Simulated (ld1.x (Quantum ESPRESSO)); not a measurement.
# Pseudopotential generation for bromine: ultrasoft, PBEsol

Do these settings give a usable potential? It is generated, then checked for transferability, scattering, ghosts and hardness.

The numbers are computed with ld1.x (Quantum ESPRESSO) 7.5 (PBEsol, scalar-relativistic, spin-unpolarised reference atom).

### 1 Starting point

The settings as typed:

| Property | Result |
| --- | --- |
| element | bromine (Br, Z = 35) |
| type | ultrasoft |
| frozen core | [Ar] |
| valence charge | 17 |
| reference configuration | 3d10 4s1 4p6 |
| partial waves | 4s (bound): rcut 1.30, rcutus 1.45 bohr; 4s channel at 2.75 Ry: rcut 1.30, rcutus 1.45 bohr; 4p (bound): rcut 1.05, rcutus 1.45 bohr; 4p channel at 2.15 Ry: rcut 1.05, rcutus 1.45 bohr; 3d (bound): rcut 0.60, rcutus 0.75 bohr; 3d channel at -0.4 Ry: rcut 0.60, rcutus 0.75 bohr; 4f channel at 0.1 Ry: rcut 1.05, rcutus 1.45 bohr |
| local potential | all-electron potential smoothed inside 1.00 bohr (lloc = -1) |
| core correction | a·sin(br)/r model core inside 0.45 bohr |
| augmentation charge | PSQ, inside the norm-conserving radii |

An earlier all-electron run gives the scale for the radii.

All-electron outer shells of the reference configuration (PBEsol, scalar-relativistic, ld1.x):

```csv
shell,level (eV),outermost node (bohr),outermost maximum (bohr)
3s,-239.21,0.23,0.48
3p,-174.83,0.21,0.48
3d,-68.26,–,0.43
4s,-20.93,0.67,1.41
4p,-8.45,0.70,1.66
```

### 2 Generation

The input, Br.in:

```
 &input
   title='Br', zed=35., rel=1, dft='PBESOL', iswitch=3,
   config='[Ar] 3d10 4s1 4p6 4f-2',
   nld=4, rlderiv=1.60, eminld=-7.0, emaxld=5.0, deld=0.02
 /
 &inputp
   pseudotype=3, tm=.true., lloc=-1, rcloc=1.00,
   nlcc=.true., rcore=0.45,
   which_augfun='PSQ', rmatch_augfun_nc=.true.,
   file_pseudopw='Br.UPF', file_wfcaegen='ae.wfc', file_wfcncgen='nc.wfc', file_beta='beta', file_chi='chi', file_wfcusgen='us.wfc'
 /
7
4S  1  0   1.00   0.00  1.30  1.45  0.0
4S  1  0   0.00   2.75  1.30  1.45  0.0
4P  2  1   6.00   0.00  1.05  1.45  0.0
4P  2  1   0.00   2.15  1.05  1.45  0.0
3D  3  2  10.00   0.00  0.60  0.75  0.0
3D  3  2   0.00  -0.40  0.60  0.75  0.0
4F  4  3  -2.00   0.10  1.05  1.45  0.0
 &test
   configts(1)='3d10 4s1 4p6'
 /
```

Started as:

```bash
$ ld1.x < Br.in > Br.out
```

The output, Br.out (without the banner and most projector matrices):

```text
     Program LD1 v.7.5

     !!!!!!!!!!!!!!!!!!! WARNING !!!!!!!!!!!!!!!!!!!!!!!
     Message from routine ld1_readin:
     US requires at least two energies per channel 4F
     !!!!!!!!!!!!!!!!!!!!!!!!!!!!!!!!!!!!!!!!!!!!!!!!!!!
     --------------------------- All-electron run ----------------------------

     Br
     scalar relativistic calculation

     atomic number is 35.00
     dft =PBESOL   lsd =0 sic =0 latt =0  beta=0.20 tr2=1.0E-14
     Exchange-correlation= PBESOL
                           (   1   4  10   8   0   0   0)
     mesh =1213 r(mesh) =  98.95369 a.u. xmin = -7.00 dx = 0.01250
     1 Ry =  13.60569312 eV, c = 137.03599908

     n l     nl                  e(Ry)          e(Ha)          e(eV)
     1 0     1S 1( 2.00)      -978.2379      -489.1190    -13309.6050
     2 0     2S 1( 2.00)      -127.4017       -63.7008     -1733.3883
     2 1     2P 1( 6.00)      -112.4099       -56.2049     -1529.4145
     3 0     3S 1( 2.00)       -17.5819        -8.7910      -239.2143
     3 1     3P 1( 6.00)       -12.8497        -6.4249      -174.8294
     3 2     3D 1(10.00)        -5.0167        -2.5084       -68.2562
     4 0     4S 1( 1.00)        -1.5380        -0.7690       -20.9262
     4 1     4P 1( 6.00)        -0.6213        -0.3106        -8.4531

     final scf error:  1.6E-15 reached in  35 iterations

     Etot =   -5208.470972 Ry,   -2604.235486 Ha,  -70864.857684 eV

     Ekin =    5320.637703 Ry,    2660.318852 Ha,   72390.963807 eV
     Encl =  -12559.969467 Ry,   -6279.984733 Ha, -170887.090200 eV
     Eh   =    2211.427724 Ry,    1105.713862 Ha,   30088.006978 eV
     Exc  =    -180.566932 Ry,     -90.283466 Ha,   -2456.738269 eV

     normalization and overlap integrals

     s(1S/1S) =  1.000000  <r> =   0.0428  <r2> =    0.0025  r(max) =   0.0279
     s(2S/2S) =  1.000000  <r> =   0.1897  <r2> =    0.0424  r(max) =   0.1584
     s(2P/2P) =  1.000000  <r> =   0.1655  <r2> =    0.0335  r(max) =   0.1280
     s(3S/3S) =  1.000000  <r> =   0.5518  <r2> =    0.3503  r(max) =   0.4817
     s(3P/3P) =  1.000000  <r> =   0.5643  <r2> =    0.3731  r(max) =   0.4817
     s(3D/3D) =  1.000000  <r> =   0.5899  <r2> =    0.4316  r(max) =   0.4305
     s(4S/4S) =  1.000000  <r> =   1.6610  <r2> =    3.1653  r(max) =   1.4115
     s(4P/4P) =  1.000000  <r> =   2.0667  <r2> =    5.0252  r(max) =   1.6606

     ------------------------ End of All-electron run ------------------------

     --------------------- Generating US pseudopotential ---------------------

      Generating local potential from pseudized AE potential:
      Matching radius rcloc =   1.0000

      Local pseudo, rcloc= 0.995 Estimated cut-off energy=    24.86 Ry

      Computing core charge for nlcc:

       r > 0.45 : true rho core
       r < 0.45 : rho core = a sin(br)/r    a=  41.80  b=   4.34

      Integrated core pseudo-charge :   9.21
      Wfc-us  4S rcutus= 1.447  Estimated cut-off energy=    21.42 Ry
      Wfc-us  4S rcutus= 1.447  Estimated cut-off energy=    29.66 Ry
      Wfc-us  4P rcutus= 1.447  Estimated cut-off energy=    34.73 Ry
      Wfc-us  4P rcutus= 1.447  Estimated cut-off energy=    39.11 Ry
      Wfc-us  3D rcutus= 0.756  Estimated cut-off energy=   203.35 Ry
      Wfc-us  3D rcutus= 0.756  Estimated cut-off energy=   246.03 Ry
      Wfc-us  4F rcutus= 1.447  Estimated cut-off energy=    66.90 Ry

     Q pseudized with Bessel functions
     Expected ecutrho=    1253.2444 due to l1=  2   l2=  3

     ------------------- End of pseudopotential generation -------------------

     [... the all-electron block is printed once more ...]


     Computing logarithmic derivative in   1.60950
     Computing logarithmic derivative in   1.60950
     Computing the partial wave expansion
     R is outside the sphere for l=    0 j= 0.00
     R is outside the sphere for l=    0 j= 0.00
     R is outside the sphere for l=    1 j= 0.00
     R is outside the sphere for l=    1 j= 0.00
     R is outside the sphere for l=    2 j= 0.00
     R is outside the sphere for l=    2 j= 0.00
     R is outside the sphere for l=    3 j= 0.00

     ---------------------- Testing the pseudopotential ----------------------

     Br
     scalar relativistic calculation

     atomic number is 35.00   valence charge is 17.00
     dft =PBESOL   lsd =0 sic =0 latt =0  beta=0.20 tr2=1.0E-14
     mesh =1213 r(mesh) =  98.95369 xmin = -7.00 dx = 0.01250

     n l     nl             e AE (Ry)        e PS (Ry)    De AE-PS (Ry)
     3 2     3D   1(10.00)       -5.01674       -5.01676        0.00002
     1 0     4S   1( 1.00)       -1.53804       -1.53806        0.00001
     2 1     4P   1( 6.00)       -0.62129       -0.62129        0.00000

     eps = 8.5E-17  iter =  6

     Etot =   -5208.470972 Ry,   -2604.235486 Ha,  -70864.857684 eV
     Etotps =  -335.322452 Ry,    -167.661226 Ha,   -4562.294381 eV

     Ekin =     203.723858 Ry,     101.861929 Ha,    2771.804296 eV
     Encl =    -730.992611 Ry,    -365.496305 Ha,   -9945.661135 eV
     Ehrt =     261.086321 Ry,     130.543160 Ha,    3552.260359 eV
     Ecxc =     -67.276038 Ry,     -33.638019 Ha,    -915.337133 eV
     (Ecc =     -24.307804 Ry,     -12.153902 Ha,    -330.724519 eV)
     Epseu=      -1.863982 Ry,      -0.931991 Ha,     -25.360769 eV

     ---------------------- End of pseudopotential test ----------------------
```

Wall time 2.4 s (1 thread of Intel Xeon 6975P-C, shared host). (Generation and the later configuration tests together.)

Partial waves on a coarse radial grid (AE all-electron, PS pseudo):

| r (bohr) | 3d AE | 3d PS |
| --- | --- | --- |
| 0.072 | 0.1206 | 0.0126 |
| 0.145 | 0.4823 | 0.0944 |
| 0.217 | 0.8536 | 0.2761 |
| 0.290 | 1.1211 | 0.5421 |
| 0.362 | 1.2596 | 0.8221 |
| 0.435 | 1.2962 | 1.0479 |
| 0.507 | 1.2625 | 1.1629 |
| 0.580 | 1.1857 | 1.1645 |
| 0.652 | 1.0881 | 1.0879 |
| 0.725 | 0.9802 | 0.9803 |
| 0.798 | 0.8719 | 0.8719 |
| 0.870 | 0.7696 | 0.7696 |
| 0.942 | 0.6745 | 0.6745 |
| 1.015 | 0.5868 | 0.5868 |
| 1.088 | 0.5083 | 0.5083 |
| 1.160 | 0.4398 | 0.4398 |
| 1.232 | 0.3795 | 0.3795 |
| 1.305 | 0.3261 | 0.3261 |
| 1.378 | 0.2796 | 0.2796 |
| 1.450 | 0.2399 | 0.2399 |
| 1.522 | 0.2056 | 0.2056 |
| 1.595 | 0.1756 | 0.1756 |
| 1.668 | 0.1498 | 0.1498 |
| 1.740 | 0.1279 | 0.1279 |
| 1.812 | 0.1092 | 0.1092 |
| 1.885 | 0.0929 | 0.0929 |

### 3 Testing the new file in other configurations

The input, Br.test.in:

```
 &input
   title='Br', zed=35., rel=1, dft='PBESOL', iswitch=2,
   config='[Ar] 3d10 4s1 4p6 4f-2'
 /
 &test
   file_pseudo='Br.UPF', nconf=8,
   configts(1)='3d10 4s1 4p6',
   configts(2)='3d10 4s2 4p5',
   configts(3)='3d10 4s2 4p4',
   configts(4)='3d10 4s2 4p3',
   configts(5)='3d9 4s2 4p6',
   configts(6)='3d10 4s2 4p5.3',
   configts(7)='3d10 4s2 4p1',
   configts(8)='3d10 4s1 4p5'
 /
```

Started as:

```bash
$ ld1.x < Br.test.in > Br.test.out
```

Br.test.out, the pseudopotential blocks, each with the warnings that came before it:

```text
     ---------------------- Testing the pseudopotential ----------------------

     Br
     scalar relativistic calculation

     atomic number is 35.00   valence charge is 17.00
     dft =PBESOL   lsd =0 sic =0 latt =0  beta=0.20 tr2=1.0E-14
     mesh =1213 r(mesh) =  98.95369 xmin = -7.00 dx = 0.01250

     n l     nl             e AE (Ry)        e PS (Ry)    De AE-PS (Ry)
     3 2     3D   1(10.00)       -5.01674       -5.01676        0.00002
     1 0     4S   1( 1.00)       -1.53804       -1.53806        0.00001
     2 1     4P   1( 6.00)       -0.62129       -0.62129        0.00000

     eps = 8.1E-17  iter =  6

     Etot =   -5208.470972 Ry,   -2604.235486 Ha,  -70864.857684 eV
     Etotps =  -335.322452 Ry,    -167.661226 Ha,   -4562.294381 eV

     Ekin =     203.723858 Ry,     101.861929 Ha,    2771.804296 eV
     Encl =    -730.992611 Ry,    -365.496305 Ha,   -9945.661135 eV
     Ehrt =     261.086321 Ry,     130.543160 Ha,    3552.260359 eV
     Ecxc =     -67.276038 Ry,     -33.638019 Ha,    -915.337133 eV
     (Ecc =     -24.307804 Ry,     -12.153902 Ha,    -330.724519 eV)
     Epseu=      -1.863982 Ry,      -0.931991 Ha,     -25.360769 eV

     ---------------------- End of pseudopotential test ----------------------

     Warning: n=3, l=2 expected 0 nodes, found 1
     ---------------------- Testing the pseudopotential ----------------------

     Br
     [...]
     n l     nl             e AE (Ry)        e PS (Ry)    De AE-PS (Ry)
     3 2     3D   1(10.00)       -4.90328       -4.90706        0.00378
     1 0     4S   1( 2.00)       -1.47978       -1.47933       -0.00045
     2 1     4P   1( 5.00)       -0.57733       -0.57743        0.00010

     eps = 4.0E-15  iter =  9

     Etot =   -5209.380599 Ry,   -2604.690299 Ha,  -70877.233787 eV
     Etotps =  -336.231857 Ry,    -168.115929 Ha,   -4574.667469 eV
     dEtot_ae =      -0.909627 Ry
     dEtot_ps =      -0.909405 Ry,   Delta E=      -0.000222 Ry

     [...]
     ---------------------- End of pseudopotential test ----------------------

     ---------------------- Testing the pseudopotential ----------------------

     Br
     [...]
     n l     nl             e AE (Ry)        e PS (Ry)    De AE-PS (Ry)
     3 2     3D   1(10.00)       -5.72650       -5.73260        0.00610  !
     1 0     4S   1( 2.00)       -2.23456       -2.23408       -0.00048
     2 1     4P   1( 4.00)       -1.28438       -1.28461        0.00023

     eps = 5.5E-15  iter =  9

     Etot =   -5208.457936 Ry,   -2604.228968 Ha,  -70864.680322 eV
     Etotps =  -335.308873 Ry,    -167.654436 Ha,   -4562.109622 eV
     dEtot_ae =       0.013036 Ry
     dEtot_ps =       0.013580 Ry,   Delta E=      -0.000544 Ry

     [...]
     ---------------------- End of pseudopotential test ----------------------

     ---------------------- Testing the pseudopotential ----------------------

     Br
     [...]
     n l     nl             e AE (Ry)        e PS (Ry)    De AE-PS (Ry)
     3 2     3D   1(10.00)       -6.67260       -6.68324        0.01063  !
     1 0     4S   1( 2.00)       -3.07656       -3.07615       -0.00041
     2 1     4P   1( 3.00)       -2.07585       -2.07646        0.00060

     eps = 1.0E-14  iter = 11

     Etot =   -5206.784285 Ry,   -2603.392143 Ha,  -70841.909143 eV
     Etotps =  -333.634541 Ry,    -166.817271 Ha,   -4539.329187 eV
     dEtot_ae =       1.686687 Ry
     dEtot_ps =       1.687911 Ry,   Delta E=      -0.001224 Ry

     [...]
     ---------------------- End of pseudopotential test ----------------------

     ---------------------- Testing the pseudopotential ----------------------

     Br
     [...]
     n l     nl             e AE (Ry)        e PS (Ry)    De AE-PS (Ry)
     3 2     3D   1( 9.00)       -5.81016       -5.85456        0.04440  !
     1 0     4S   1( 2.00)       -1.64339       -1.63782       -0.00558  !
     2 1     4P   1( 6.00)       -0.67289       -0.67514        0.00225

     eps = 5.6E-15  iter = 16

     Etot =   -5204.653541 Ry,   -2602.326771 Ha,  -70812.918890 eV
     Etotps =  -331.479723 Ry,    -165.739861 Ha,   -4510.011381 eV
     dEtot_ae =       3.817431 Ry
     dEtot_ps =       3.842730 Ry,   Delta E=      -0.025299 Ry

     [...]
     ---------------------- End of pseudopotential test ----------------------

     ---------------------- Testing the pseudopotential ----------------------

     Br
     [...]
     n l     nl             e AE (Ry)        e PS (Ry)    De AE-PS (Ry)
     3 2     3D   1(10.00)       -4.68522       -4.68864        0.00342
     1 0     4S   1( 2.00)       -1.27510       -1.27466       -0.00044
     2 1     4P   1( 5.30)       -0.38590       -0.38598        0.00008

     eps = 4.8E-15  iter = 10

     Etot =   -5209.524788 Ry,   -2604.762394 Ha,  -70879.195587 eV
     Etotps =  -336.376095 Ry,    -168.188048 Ha,   -4576.629929 eV
     dEtot_ae =      -1.053816 Ry
     dEtot_ps =      -1.053643 Ry,   Delta E=      -0.000173 Ry

     [...]
     ---------------------- End of pseudopotential test ----------------------

     ---------------------- Testing the pseudopotential ----------------------

     Br
     [...]
     n l     nl             e AE (Ry)        e PS (Ry)    De AE-PS (Ry)
     3 2     3D   1(10.00)       -8.86169       -8.89144        0.02974  !
     1 0     4S   1( 2.00)       -4.95126       -4.95201        0.00075
     2 1     4P   1( 1.00)       -3.84632       -3.84950        0.00318

     eps = 3.6E-15  iter = 10

     Etot =   -5200.898930 Ry,   -2600.449465 Ha,  -70761.834801 eV
     Etotps =  -327.744972 Ry,    -163.872486 Ha,   -4459.197512 eV
     dEtot_ae =       7.572042 Ry
     dEtot_ps =       7.577480 Ry,   Delta E=      -0.005438 Ry

     [...]
     ---------------------- End of pseudopotential test ----------------------

     ---------------------- Testing the pseudopotential ----------------------

     Br
     [...]
     n l     nl             e AE (Ry)        e PS (Ry)    De AE-PS (Ry)
     3 2     3D   1(10.00)       -5.84110       -5.84267        0.00158
     1 0     4S   1( 1.00)       -2.29463       -2.29457       -0.00006
     2 1     4P   1( 5.00)       -1.33267       -1.33271        0.00004

     eps = 1.4E-15  iter =  9

     Etot =   -5207.501867 Ry,   -2603.750934 Ha,  -70851.672342 eV
     Etotps =  -334.353170 Ry,    -167.176585 Ha,   -4549.106627 eV
     dEtot_ae =       0.969105 Ry
     dEtot_ps =       0.969282 Ry,   Delta E=      -0.000177 Ry

     [...]
     ---------------------- End of pseudopotential test ----------------------
```

Energies count from the reference configuration 3d10 4s1 4p6; the error is all-electron less pseudo. A star marks tests that logged a warning.

| valence configuration | charge | ΔE all-electron (eV) | error AE − PS (meV) |
| --- | --- | --- | --- |
| 3d10 4s2 4p5 * | 0 | -12.376 | -3.0 |
| 3d10 4s2 4p4 | +1 | 0.177 | -7.4 |
| 3d10 4s2 4p3 | +2 | 22.949 | -17 |
| 3d9 4s2 4p6 | 0 | 51.939 | -344 |
| 3d10 4s2 4p5.3 | -0.3 | -14.338 | -2.4 |
| 3d10 4s2 4p1 | +4 | 103.023 | -74 |
| 3d10 4s1 4p5 | +1 | 13.185 | -2.4 |

### 4 Does it scatter like the atom?

Taken from the files of the generation run. The phase is arctan(r·u′/u) with u = r·R, unwrapped, with energies in Ry. A pole is an energy at which the radial function vanishes at the test radius. The pseudo phase is shifted by a multiple of π to meet the all-electron one at the reference energy. Levels narrower than the energy grid can be missing from the poles. The last column is the largest difference on the grid between −1 and +1 Ry.

| channel | radius (bohr) | reference (Ry) | poles AE | poles PS | window around the reference with phases within 0.05 rad (Ry) | largest difference near zero (rad) |
| --- | --- | --- | --- | --- | --- | --- |
| s | 1.61 | -1.54 | 3.39 | -2.91, 3.39 | above -2.9 | 0.000 |
| p | 1.61 | -0.62 | none | none | the whole range | 0.000 |
| d | 1.61 | -5.02 | -4.88 | -4.88 | the whole range | 0.000 |
| f | 1.61 | 0.10 | none | none | the whole range | 0.000 |

Phases (rad) along the scan:

| E (Ry) | d AE | d PS | f AE | f PS |
| --- | --- | --- | --- | --- |
| -7.00 | 1.311 | 1.311 | 1.369 | 1.369 |
| -6.48 | 1.290 | 1.290 | 1.364 | 1.364 |
| -5.96 | 1.251 | 1.251 | 1.358 | 1.358 |
| -5.44 | 1.112 | 1.112 | 1.351 | 1.351 |
| -4.92 | -1.524 | -1.524 | 1.344 | 1.344 |
| -4.40 | -1.755 | -1.755 | 1.336 | 1.336 |
| -3.88 | -1.807 | -1.807 | 1.327 | 1.327 |
| -3.36 | -1.839 | -1.839 | 1.317 | 1.317 |
| -2.84 | -1.867 | -1.867 | 1.306 | 1.306 |
| -2.32 | -1.896 | -1.896 | 1.294 | 1.294 |
| -1.80 | -1.928 | -1.928 | 1.280 | 1.280 |
| -1.28 | -1.966 | -1.966 | 1.263 | 1.263 |
| -0.76 | -2.013 | -2.013 | 1.244 | 1.244 |
| -0.24 | -2.075 | -2.075 | 1.221 | 1.221 |
| 0.28 | -2.159 | -2.158 | 1.193 | 1.193 |
| 0.80 | -2.279 | -2.279 | 1.159 | 1.159 |
| 1.32 | -2.461 | -2.461 | 1.115 | 1.116 |
| 1.84 | -2.746 | -2.747 | 1.058 | 1.059 |
| 2.36 | -3.158 | -3.159 | 0.980 | 0.982 |
| 2.88 | -3.608 | -3.608 | 0.869 | 0.872 |
| 3.40 | -3.956 | -3.956 | 0.700 | 0.707 |
| 3.92 | -4.182 | -4.183 | 0.435 | 0.453 |
| 4.44 | -4.329 | -4.329 | 0.042 | 0.077 |
| 4.96 | -4.428 | -4.428 | -0.415 | -0.367 |

### 5 Plane-wave convergence, by spherical Bessel functions

This step uses the generator's waves and projectors in a separate script. Basis: spherical Bessel functions vanishing at 20 bohr, q² up to the cutoff; potential fixed at the reference.

All-electron valence levels (Ry): 4s -1.5380, 4p -0.6213, 3d -5.0167. The lowest levels of each channel (Ry) by cutoff; the last column sums, over occupied levels, occupation times the distance from the level at 400 Ry. A positive value at high cutoff is not a bound level.

| cutoff (Ry) | s #1 | s #2 | p #1 | d #1 | f #1 | Σ f·Δε (mRy) |
| --- | --- | --- | --- | --- | --- | --- |
| 8 | -1.5064 | -0.0280 | -0.6112 | 0.0706 | 0.1183 | 50963.8 |
| 25 | -1.5377 | -0.0302 | -0.6210 | -0.0622 | 0.1183 | 49545.9 |
| 50 | -1.5383 | -1.1193 | -0.6213 | -1.3094 | 0.1183 | 37072.5 |
| 100 | -2.8124 | -1.5381 | -0.6213 | -4.2510 | 0.1183 | 7656.1 |
| 180 | -2.8621 | -1.5381 | -0.6213 | -5.0111 | 0.1183 | 54.9 |
| 300 | -2.8622 | -1.5381 | -0.6213 | -5.0162 | 0.1183 | 3.4 |
| 400 | -2.8622 | -1.5381 | -0.6213 | -5.0166 | 0.1183 | 0.0 |

The sum stays within 10 mRy from 300 Ry and within 1 mRy only somewhere over 300 Ry. The sum leaves out empty levels, which can need more. Ghost test: ghost state, bound below the all-electron valence or empty levels of the same l: s at -38.9 eV.

### 6 Summary of results

| quantity | value |
| --- | --- |
| cutoffs for 10 and 1 mRy, occupied levels | 300 Ry and over 300 Ry |
| bound ghosts | s at -38.94 eV |
| largest test error (AE − PS) | -344 meV, for 3d9 4s2 4p6 |
| largest phase difference near zero energy, channels read | 0.000 rad |
| lowest eigenvalue of the overlap (Bessel basis) | 0.382 (s) |
| density cutoff estimated by the generator | 1253 Ry |

In words: A bound ghost (s) makes it unfit for use: electrons can fall into a state that the atom doesn't have. By total energies transferability is poor: the largest error is 344 meV on 51.9 eV, for 3d9 4s2 4p6. That test lies far up in energy; among those under 40 eV, nearer to bonding, the largest error is 17 meV. The potential is very hard: the looser tolerance needs 300 Ry. The tighter tolerance needs over 300 Ry, and converged work needs a cutoff nearer that. The slowest occupied level is 3d: taken alone it needs 300 Ry to come within 1 mRy, against 21 Ry for 4s. Near zero energy the phases of the channels with partial waves agree within 0.001 rad. The pseudo curves have a pole with no partner nearby in the atom's: s at -2.91 Ry. All of this concerns the isolated atom, not yet a solid.
